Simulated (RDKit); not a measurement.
# C4H10Si (SMILES C[C@@H]1C[C@@H]1[SiH3]): levels of theory compared

Wanted: a comparison of 3 runs (MMFF94, UFF, extended Hückel) of C4H10Si. Input form: a Python script.

Program for the calculation: RDKit 2026.09.1.

2 further runs of the same task are left out: 2 set aside as unsound or not needed.

**1. The structure to begin with**

The species is C4H10Si (15 atoms), meant as a singlet with charge 0. SMILES: `C[C@@H]1C[C@@H]1[SiH3]`. The coordinates come from a GFN2-xTB relaxation.

Bond lengths: C1–C2 1.507 Å, C2–C3 1.493 Å, C2–C4 1.506 Å, C3–C4 1.507 Å, C4–Si5 1.883 Å, C1–H6 1.086 Å, C1–H7 1.089 Å, C1–H8 1.090 Å, C2–H9 1.086 Å, C3–H10 1.080 Å, C3–H11 1.081 Å, C4–H12 1.086 Å, Si5–H13 1.465 Å, Si5–H14 1.466 Å, Si5–H15 1.465 Å. Some angles: C1–C2–C3 120.4°, C1–C2–C4 121.4°, C3–C2–C4 60.3°, C2–C3–C4 60.2°, C2–C4–C3 59.4°, C2–C4–Si5 123.1°, C3–C4–Si5 121.3°, C1–C2–H9 112.9°, C3–C2–H9 116.4°, C4–C2–H9 116.0°.

**2. A single-point energy at MMFF94 (run 1)**

Contents of mol.sdf:

```

     RDKit          3D

 15 15  0  0  0  0  0  0  0  0999 V2000
    0.2631    1.2141   -1.2132 C   0  0  0  0  0  0  0  0  0  0  0  0
    1.0183    0.2206   -0.3686 C   0  0  2  0  0  0  0  0  0  0  0  0
    0.7056   -1.2370   -0.4548 C   0  0  0  0  0  0  0  0  0  0  0  0
    0.3662   -0.4718    0.7987 C   0  0  2  0  0  0  0  0  0  0  0  0
   -1.4217   -0.1678    1.3060 Si  0  0  0  0  0  4  0  0  0  0  0  0
   -0.7655    0.8953   -1.3563 H   0  0  0  0  0  0  0  0  0  0  0  0
    0.2566    2.1936   -0.7374 H   0  0  0  0  0  0  0  0  0  0  0  0
    0.7341    1.3133   -2.1908 H   0  0  0  0  0  0  0  0  0  0  0  0
    2.0648    0.4826   -0.2434 H   0  0  0  0  0  0  0  0  0  0  0  0
   -0.1082   -1.5396   -1.0974 H   0  0  0  0  0  0  0  0  0  0  0  0
    1.5166   -1.9507   -0.4248 H   0  0  0  0  0  0  0  0  0  0  0  0
    1.0328   -0.6607    1.6346 H   0  0  0  0  0  0  0  0  0  0  0  0
   -1.5981    1.2340    1.6948 H   0  0  0  0  0  0  0  0  0  0  0  0
   -2.3400   -0.4864    0.2087 H   0  0  0  0  0  0  0  0  0  0  0  0
   -1.7245   -1.0395    2.4440 H   0  0  0  0  0  0  0  0  0  0  0  0
  2  1  1  0
  3  2  1  0
  4  3  1  0
  4  2  1  0
  5  4  1  0
  6  1  1  0
  7  1  1  0
  8  1  1  0
  2  9  1  1
 10  3  1  0
 11  3  1  0
  4 12  1  1
 13  5  1  0
 14  5  1  0
 15  5  1  0
M  END
$$$$
```

Contents of run.py:

```python
# MMFF94 energy with RDKit
import json
import numpy as np
from rdkit import Chem
from rdkit.Chem import AllChem

mol = Chem.MolFromMolFile("mol.sdf", removeHs=False)
symbols = [a.GetSymbol() for a in mol.GetAtoms()]
start = mol.GetConformer().GetPositions().copy()

props = AllChem.MMFFGetMoleculeProperties(mol, mmffVariant="MMFF94")
ff = AllChem.MMFFGetMoleculeForceField(mol, props)
e = ff.CalcEnergy()
g = np.array(ff.CalcGrad()).reshape(-1, 3)
print(f"MMFF94 energy {e:.5f} kcal/mol, gradient norm {np.linalg.norm(g):.4f} kcal/mol/angstrom")
print("atom  type  charge   gradient")
for i, a in enumerate(symbols):
    print(f"{a:<2}{i + 1:<3} {props.GetMMFFAtomType(i):4d} {props.GetMMFFPartialCharge(i):8.4f}  " + " ".join(f"{c:9.4f}" for c in g[i]))
names = ["Bond", "Angle", "StretchBend", "Oop", "Torsion", "VdW", "Ele"]
terms = []
for name in names:
    for other in names:
        getattr(props, f"SetMMFF{other}Term")(other == name)
    terms.append(AllChem.MMFFGetMoleculeForceField(mol, props).CalcEnergy())
    print(f"{name:<12} {terms[-1]:11.5f} kcal/mol")
json.dump(dict(symbols=symbols, start=start.tolist(), energy=e, gradient=g.tolist(), charges_other=[props.GetMMFFPartialCharge(i) for i in range(len(symbols))], atom_types=[str(props.GetMMFFAtomType(i)) for i in range(len(symbols))], energy_term_names=names, energy_terms=terms), open("results.json", "w"))
```

Run with:

```sh
$ python run.py
```

Log:

```text
MMFF94 energy 34.99016 kcal/mol, gradient norm 34.9660 kcal/mol/angstrom
atom  type  charge   gradient
C 1      1   0.0950    -9.6544    6.5440   -3.2814
C 2     22  -0.1950     3.5830  -10.7433    1.1621
C 3     22  -0.2000    14.5477    2.3027    1.6870
C 4     22  -0.2890    -9.7780    3.3504   -4.5002
Si5     19   0.7890   -13.3830    6.6188    0.2482
H 6      5   0.0000     4.6445   -1.4992    6.2114
H 7      5   0.0000    -0.9133   -3.1165   -2.1804
H 8      5   0.0000    -1.6158    0.4766    2.6766
H 9      5   0.1000     0.7667   -4.7601    3.3311
H 10     5   0.1000     1.5990    3.7145    4.4861
H 11     5   0.1000    -3.0674    0.1641   -1.3371
H 12     5   0.1000     5.7287   -1.4574   -6.4067
H 13     5  -0.2000     1.0107   -6.0659   -2.1648
H 14     5  -0.2000     3.9206    1.1695    5.2144
H 15     5  -0.2000     2.6111    3.3018   -5.1463
Bond             0.53369 kcal/mol
Angle            2.04417 kcal/mol
StretchBend      0.37210 kcal/mol
Oop              0.00000 kcal/mol
Torsion          6.06677 kcal/mol
VdW              5.21434 kcal/mol
Ele             20.75908 kcal/mol
```

It took 0.16 s on 1 thread of Intel Xeon Platinum 8488C (Sapphire Rapids), shared host.

**3. The energy at UFF (run 2)**

mol.sdf is that of step 2.

Contents of run.py:

```python
import json
import numpy as np
from rdkit import Chem
from rdkit.Chem import AllChem

molecule = Chem.MolFromMolFile("mol.sdf", removeHs=False)
symbols = [a.GetSymbol() for a in molecule.GetAtoms()]
start = molecule.GetConformer().GetPositions().copy()

ff = AllChem.UFFGetMoleculeForceField(molecule)
e = ff.CalcEnergy()
g = np.array(ff.CalcGrad()).reshape(-1, 3)
print(f"UFF energy {e:.5f} kcal/mol, gradient norm {np.linalg.norm(g):.4f} kcal/mol/angstrom")
json.dump(dict(symbols=symbols, start=start.tolist(), energy=e, gradient=g.tolist()), open("results.json", "w"))
```

Run with:

```sh
$ python run.py
```

Log:

```text
UFF energy 284.33173 kcal/mol, gradient norm 99.3138 kcal/mol/angstrom
```

Run time: 0.16 s. Hardware: 1 thread of Intel Xeon Platinum 8488C (Sapphire Rapids), shared host.

**4. The charge distribution at extended Hückel (run 3)**

Contents of mol.xyz:

```xyz
15

C      0.263090     1.214120    -1.213170
C      1.018330     0.220600    -0.368580
C      0.705610    -1.236960    -0.454790
C      0.366160    -0.471850     0.798700
Si    -1.421720    -0.167750     1.305950
H     -0.765540     0.895280    -1.356310
H      0.256630     2.193590    -0.737410
H      0.734110     1.313310    -2.190790
H      2.064750     0.482550    -0.243440
H     -0.108230    -1.539620    -1.097440
H      1.516610    -1.950670    -0.424840
H      1.032820    -0.660710     1.634570
H     -1.598140     1.233970     1.694790
H     -2.339970    -0.486380     0.208740
H     -1.724510    -1.039480     2.444010
```

Contents of ff.py:

```python
import json
import numpy as np
from rdkit import Chem
from rdkit.Chem import AllChem
from rdkit.Chem import rdDetermineBonds
from rdkit.Chem import rdEHTTools

mol = Chem.MolFromXYZFile("mol.xyz")
symbols = [a.GetSymbol() for a in mol.GetAtoms()]
start = mol.GetConformer().GetPositions().copy()

ok, res = rdEHTTools.RunMol(mol, keepOverlapAndHamiltonianMatrices=True)
if not ok:
    raise RuntimeError("the extended Hueckel run failed")
eps = np.array(res.GetOrbitalEnergies())
nel = res.numElectrons
homo = (nel + 1) // 2 - 1
print(f"{res.numOrbitals} orbitals, {nel} valence electrons, sum of one-electron energies {res.totalEnergy:.4f} eV")
for i in range(max(0, homo - 3), min(len(eps), homo + 6)):
    print(f"{i + 1:4d} {eps[i]:10.4f} eV", "(HOMO)" if i == homo else "(LUMO)" if i == homo + 1 else "")
q = np.array(res.GetAtomicCharges())
print("Mulliken charges:", " ".join(f"{a}{i + 1}={c:+.3f}" for i, (a, c) in enumerate(zip(symbols, q))))
op = res.GetReducedOverlapPopulationMatrix()
pairs = [(k, i, op[i * (i + 1) // 2 + k]) for i in range(len(symbols)) for k in range(i) if abs(op[i * (i + 1) // 2 + k]) > 0.1]
print("reduced overlap populations above 0.1")
for k, i, p in pairs:
    print(f"  {symbols[k]}{k + 1}-{symbols[i]}{i + 1} {p:7.3f}")
json.dump(dict(symbols=symbols, start=start.tolist(), energy=res.totalEnergy * 23.060548, homo=eps[homo], lumo=eps[homo + 1] if homo + 1 < len(eps) else None, orbital_energies=eps.round(4).tolist(), charges_mulliken=q.tolist(), bond_orders=[[k + 1, i + 1, round(p, 4)] for k, i, p in pairs], nel=nel), open("results.json", "w"))
```

Run with:

```sh
$ python ff.py
```

Log:

```text
30 orbitals, 30 valence electrons, sum of one-electron energies -522.1131 eV
  12   -14.1945 eV
  13   -13.5837 eV
  14   -12.9558 eV
  15   -12.5611 eV (HOMO)
  16    -3.7662 eV (LUMO)
  17     1.5004 eV
  18     3.2719 eV
  19     4.6979 eV
  20     5.0563 eV
Mulliken charges: C1=-0.080 C2=+0.037 C3=-0.063 C4=-0.332 Si5=+0.966 H6=+0.026 H7=+0.022 H8=+0.022 H9=+0.011 H10=+0.019 H11=+0.021 H12=+0.029 H13=-0.224 H14=-0.226 H15=-0.227
reduced overlap populations above 0.1
  C1-C2   0.781
  C2-C3   0.686
  C2-C4   0.664
  C3-C4   0.649
  C4-Si5   0.723
  C1-H6   0.795
  C1-H7   0.790
  C1-H8   0.789
  C2-H9   0.807
  C3-H10   0.809
  C3-H11   0.801
  C4-H12   0.802
  Si5-H13   0.740
  Si5-H14   0.743
  Si5-H15   0.741
```

Wall time 0.16 s (1 thread of Intel Xeon Platinum 8488C (Sapphire Rapids), shared host).

Atomic charges (e):

| atom | Mulliken |
| --- | --- |
| C1 | -0.080 |
| C2 | +0.037 |
| C3 | -0.063 |
| C4 | -0.332 |
| Si5 | +0.966 |
| H6 | +0.026 |
| H7 | +0.022 |
| H8 | +0.022 |
| H9 | +0.011 |
| H10 | +0.019 |
| H11 | +0.021 |
| H12 | +0.029 |
| H13 | -0.224 |
| H14 | -0.226 |
| H15 | -0.227 |

**5. Overview of the runs**

| run | level | task | energy (Eh) | largest force (eV/Å) | wall time |
| --- | --- | --- | --- | --- | --- |
| 1 | MMFF94 | energy | 0.055760 | 0.648 | 0.16 s |
| 2 | UFF | energy | 0.453111 | 2.093 | 0.16 s |
| 3 | extended Hückel | properties | -19.187303 | – | 0.16 s |

**6. Summary of results**

| quantity | value |
| --- | --- |
| run 3: sum of orbital energies | -19.18730 Eh |
| run 3: HOMO energy | -12.56 eV |
| run 3: LUMO energy | -3.77 eV |
| run 3: HOMO–LUMO gap | 8.79 eV |

**Reading.** Force-field and semi-empirical energies have zeros of their own, so their totals don't compare. All runs together took 0.48 s, the longest 0.16 s.
